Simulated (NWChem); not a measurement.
**Basis-set dependence for oxalic acid (C₂H₂O₄)**

```
C
O 1 1.1971
O 1 1.3264 2 125.39
H 3 0.9699 1 106.80 2 0.02
C 1 1.5350 2 124.12 3 179.92
O 5 1.1971 1 124.12 2 -178.76
O 5 1.3264 6 125.39 1 -179.92
H 7 0.9699 5 106.80 6 0.02
```
Charge 0, spin multiplicity 1.

Program: NWChem. All single points use one geometry, from PBE0/def2-SVP, a minimum by its harmonic frequencies. It is one conformer; others weren't searched.

Hartree-Fock energies in Ha, correlation energies in mHa.

The correlated methods keep 6 core orbitals frozen. The Pople sets run with spherical d functions.

```
basis     functions         RHF      MP2  SCS-MP2
--------  ---------  ----------  -------  -------
def2-SVP         94  -376.07935   -979.0   -942.0
6-311G**        120  -376.47409  -1049.0  -1009.5
```

From def2-SVP to 6-311G** the Hartree-Fock energy moves by -394.7 mHa and the MP2 correlation energy by -70.0 mHa, which is 7 % of its value in the larger set.
